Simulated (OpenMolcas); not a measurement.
# Si: a chain of runs

Aim: a series of 9 runs (ROHF/cc-pVDZ, CASSCF(4,4)/cc-pVDZ, CASPT2(4,4)/cc-pVDZ, CASPT2[IPEA 0](4,4)/cc-pVDZ, SC-NEVPT2(4,4)/cc-pVDZ, PC-NEVPT2(4,4)/cc-pVDZ, MC-PDFT[tPBE](4,4)/cc-pVDZ, MC-PDFT[ftPBE](4,4)/cc-pVDZ, and more) of Si. 

The results are computed with OpenMolcas 26.06.

70 further runs of the same task are left out: 70 set aside as unsound or not needed.

## Step 1: A single-point energy at ROHF/cc-pVDZ (run 1)

The input, geom.xyz:

```xyz
1

Si     0.000000     0.000000     0.000000
```

The input, step1.inp:

```
* Si Hartree-Fock
>>> EXPORT MOLCAS_PRINT=2
&GATEWAY
BasLib=$CurrDir
Coord=geom.xyz
Basis=cc-pVDZ
Group=NoSym
&SEWARD
&SCF
UHF
Spin=3
PrOrbitals=1 2
&RASSCF
FileOrb=$Project.UnaOrb
Spin=3
Nactel=2 0 0
Inactive=6
Ras2=2
OutOrbitals=Canonical
OrbListing=Nothing
```

The basis set cc-pVDZ is read from a file made from the Basis Set Exchange's data (not shown).

Run with:

```sh
$ export MOLCAS_MEM=1860
$ pymolcas step1.inp > step1.log
```

What it wrote:

```text
--- Start Module: gateway ---
[...]
--- Stop Module: gateway /rc=_RC_ALL_IS_WELL_ ---
[...]
      Basis functions           18
[...]
--- Start Module: scf ---
[...]
       Convergence after  19 Iterations
[...]
::    Total SCF energy                               -288.8500765667
[...]
      Total spin, S                                     1.0036455506
[...]
--- Stop Module: scf /rc=_RC_ALL_IS_WELL_ ---
[...]
--- Start Module: rasscf ---
[...]
      Number of active orbitals                  2
[...]
      Spin quantum number                      1.0
[...]
      Active orbitals                            2
[...]
      Number of CSFs                             1
[...]
      Number of root(s) required                 1
[...]
      Convergence after  7 iterations
[...]
      printout of CI-coefficients larger than  0.05 for root  1
      energy=    -288.846437
      conf/sym  11     Coeff  Weight
             1  uu   1.00000 1.00000
      Natural orbitals and occupation numbers for root  1
      sym 1:   1.000000   1.000000
      ************************************************************************************************************************
      *                                                    Final results                                                     *
[...]
::    RASSCF root number  1 Total energy:   -288.84643692
[...]
      Total electronic charge=   14.000000
      Total            charge=   -0.000000
[...]
      Dipole Moment (debye):
      Origin of the operator (angstrom)=    0.0000    0.0000    0.0000
                   X= -3.1328E-13               Y=  6.8560E-14               Z=  1.2440E-13           Total=  3.4398E-13
      Quadrupole Moment (debye*angstrom):
[...]
--- Stop Module: rasscf /rc=_RC_ALL_IS_WELL_ ---
[...]
```

It took 3.6 s on 1 thread of Intel Xeon Platinum 8259CL at 2.50GHz (Skylake/Cascade Lake), shared host; peak memory 0.37 GiB.

## Step 2: The Si atom: a single-point energy at CASSCF(4,4)/cc-pVDZ (run 2)

geom.xyz is that of step 1.

The input, step2.inp:

```
&GATEWAY
 BASLIB = $CurrDir
 COORD = geom.xyz
 BASIS = cc-pVDZ
 GROUP = NoSym

&SEWARD

&RASSCF
 FILEORB = $CurrDir/step1.RasOrb
 SPIN = 3
 NACTEL = 4 0 0
 INACTIVE = 5
 RAS2 = 4
 ORBLISTING = Nothing
 ORBAPPEAR = Compact
```

The basis set cc-pVDZ is read from a file made from the Basis Set Exchange's data (not shown).

Run the same way, it converges to -288.85968 Eh (log not shown).

Runs 3 to 6 aren't shown in full; the table further down has their settings and results.

## Step 3: The Si atom: the energy at MC-PDFT[tPBE](4,4)/cc-pVDZ (run 7)

geom.xyz is that of step 2.

The input, step7.inp:

```
&GATEWAY
 BasLib=$CurrDir
 Coord=geom.xyz
 Basis=cc-pVDZ
 Group=NoSym

&SEWARD

&RASSCF
 FileOrb=$CurrDir/step2.RasOrb
 Spin=3
 Nactel=4 0 0
 Inactive=5
 Ras2=4
 OrbListing=Nothing
 OrbAppear=Compact

&MCPDFT
 KSDFT=T:PBE
```

The basis set cc-pVDZ is read from a file made from the Basis Set Exchange's data (not shown).

Run with:

```sh
$ export MOLCAS_MEM=1860
$ pymolcas step7.inp > step7.log
```

What it wrote:

```text
--- Start Module: gateway ---
[...]
--- Stop Module: gateway /rc=_RC_ALL_IS_WELL_ ---
[...]
      Basis functions           18
[...]
--- Start Module: rasscf ---
[...]
      Number of active orbitals                  4
[...]
      Spin quantum number                      1.0
[...]
      Active orbitals                            4
[...]
      Number of CSFs                            15
[...]
      Number of root(s) required                 1
[...]
      Convergence after  4 iterations
[...]
      printout of CI-coefficients larger than  0.05 for root  1
      energy=    -288.859676
      conf/sym  1111     Coeff  Weight
             1  2uu0  -0.99005 0.98019
            15  0uu2   0.14075 0.01981
      Natural orbitals and occupation numbers for root  1
      sym 1:   1.960381   1.000000   1.000000   0.039619
      ************************************************************************************************************************
      *                                                    Final results                                                     *
[...]
::    RASSCF root number  1 Total energy:   -288.85967553
[...]
      Total electronic charge=   14.000000
      Total            charge=   -0.000000
[...]
      Dipole Moment (debye):
      Origin of the operator (angstrom)=    0.0000    0.0000    0.0000
                   X= -6.0256E-14               Y=  4.4068E-14               Z=  3.4798E-14           Total=  8.2363E-14
      Quadrupole Moment (debye*angstrom):
[...]
--- Stop Module: rasscf /rc=_RC_ALL_IS_WELL_ ---
--- Start Module: mcpdft ---
[...]
 ###    WARNING: Deprecation warning: KSDF should be replaced                ###
 ###    with FUNC keyword                                                    ###
 ###############################################################################
[...]
::    MCPDFT root number  1 Total energy:   -289.21345413
--- Stop Module: mcpdft /rc=_RC_ALL_IS_WELL_ ---
[...]
```

Run time: 2.6 s. Hardware: 1 thread of Intel Xeon Platinum 8259CL at 2.50GHz (Skylake/Cascade Lake), shared host; peak memory 0.37 GiB.

Run 8 isn't shown in full; the table further down has it.

## Step 4: The Si atom: the energy at MRCI(4,4)/cc-pVDZ (run 9)

geom.xyz is that of step 3.

The input, step9.inp:

```
&GATEWAY
BasLib
$CurrDir
Coord
geom.xyz
Basis
cc-pVDZ
Group
NoSym
&SEWARD
&RASSCF
FileOrb
$CurrDir/step2.RasOrb
Spin
3
Nactel
4 0 0
Inactive
5
Ras2
4
OrbListing
Nothing
OrbAppear
Compact
&MOTRA
LumOrb
Frozen
5
&GUGA
Electrons
4
Spin
3
Inactive
0
Active
4
CIAll
1
&MRCI
SDCI
```

The basis set cc-pVDZ is read from a file made from the Basis Set Exchange's data (not shown).

Run with:

```sh
$ export MOLCAS_MEM=1860
$ pymolcas step9.inp > step9.log
```

What it wrote:

```text
--- Start Module: gateway ---
[...]
--- Stop Module: gateway /rc=_RC_ALL_IS_WELL_ ---
[...]
      Basis functions           18
[...]
      Number of active orbitals                  4
[...]
      Spin quantum number                      1.0
[...]
      Active orbitals                            4
[...]
      Number of CSFs                            15
[...]
      Number of root(s) required                 1
[...]
      Convergence after  4 iterations
[...]
      printout of CI-coefficients larger than  0.05 for root  1
      energy=    -288.859676
      conf/sym  1111     Coeff  Weight
             1  2uu0  -0.99005 0.98019
            15  0uu2   0.14075 0.01981
      Natural orbitals and occupation numbers for root  1
      sym 1:   1.960381   1.000000   1.000000   0.039619
      ************************************************************************************************************************
      *                                                    Final results                                                     *
[...]
::    RASSCF root number  1 Total energy:   -288.85967553
[...]
      Dipole Moment (debye):
      Origin of the operator (angstrom)=    0.0000    0.0000    0.0000
                   X= -6.0256E-14               Y=  4.4068E-14               Z=  3.4798E-14           Total=  8.2363E-14
      Quadrupole Moment (debye*angstrom):
[...]
      *** WARNING: Default frozen orbitals is overwritten by user input.
      *** Default values:   2
[...]
--- Start Module: guga ---
[...]
--- Stop Module: guga /rc=_RC_ALL_IS_WELL_ ---
--- Start Module: mrci ---
[...]
       (But an ACPF correction will be computed)
       USE THE DEFAULT ACPF G-VALUE GFAC=  0.50000000000000000
[...]
                      CI ENERGY:  -288.91462280
[...]
                ACPF CORRECTION:    -0.00139588
[...]
      Total electronic charge=   14.000000
      Total            charge=   -0.000000
[...]
     ACPF CORRECTION:     -0.00139588
[...]
  CI State   1     Total energy:   -288.91462280     QDav:     -0.00286453     QACPF:     -0.00139588
[...]
--- Stop Module: mrci /rc=_RC_ALL_IS_WELL_ ---
[...]
```

Run time: 2.6 s. Hardware: 1 thread of Intel Xeon Platinum 8259CL at 2.50GHz (Skylake/Cascade Lake), shared host; peak memory 0.37 GiB.

## Step 5: The series

```
run                        level   active rule  inactive  energy (Eh)  dipole moment (D) of the reference  wall time
  1                 ROHF/cc-pVDZ             –         –  -288.846437                                0.00      3.6 s
  2          CASSCF(4,4)/cc-pVDZ  full valence         5  -288.859676                                0.00      2.5 s
  3          CASPT2(4,4)/cc-pVDZ  full valence         5  -288.897904                                0.00      2.4 s
  4  CASPT2[IPEA 0](4,4)/cc-pVDZ  full valence         5  -288.905684                                0.00      2.7 s
  5       SC-NEVPT2(4,4)/cc-pVDZ  full valence         5  -288.900983                                0.00      2.4 s
  6       PC-NEVPT2(4,4)/cc-pVDZ  full valence         5  -288.901135                                0.00      2.4 s
  7   MC-PDFT[tPBE](4,4)/cc-pVDZ  full valence         5  -289.213454                                0.00      2.6 s
  8  MC-PDFT[ftPBE](4,4)/cc-pVDZ  full valence         5  -289.278672                                0.00      2.7 s
  9            MRCI(4,4)/cc-pVDZ  full valence         5  -288.914623                                0.00      2.6 s
```

## Step 6: What came out

| quantity | value |
| --- | --- |
| Si atom, run 9: total energy | -288.91462 Eh |
| Si atom, run 9: dipole moment (CASSCF density) | 0.00 D |

What this shows: Below the ROHF energy at the same shape and in the same basis (cc-pVDZ): CASSCF(4,4) -13.2 mEh; CASPT2(4,4) -51.5 mEh; CASPT2[IPEA 0](4,4) -59.2 mEh; SC-NEVPT2(4,4) -54.5 mEh; PC-NEVPT2(4,4) -54.7 mEh; MRCI(4,4) -68.2 mEh. Active-space methods hold only the correlation inside their space unless a perturbation or CI step follows. All runs together took 24 s, the longest 3.6 s.
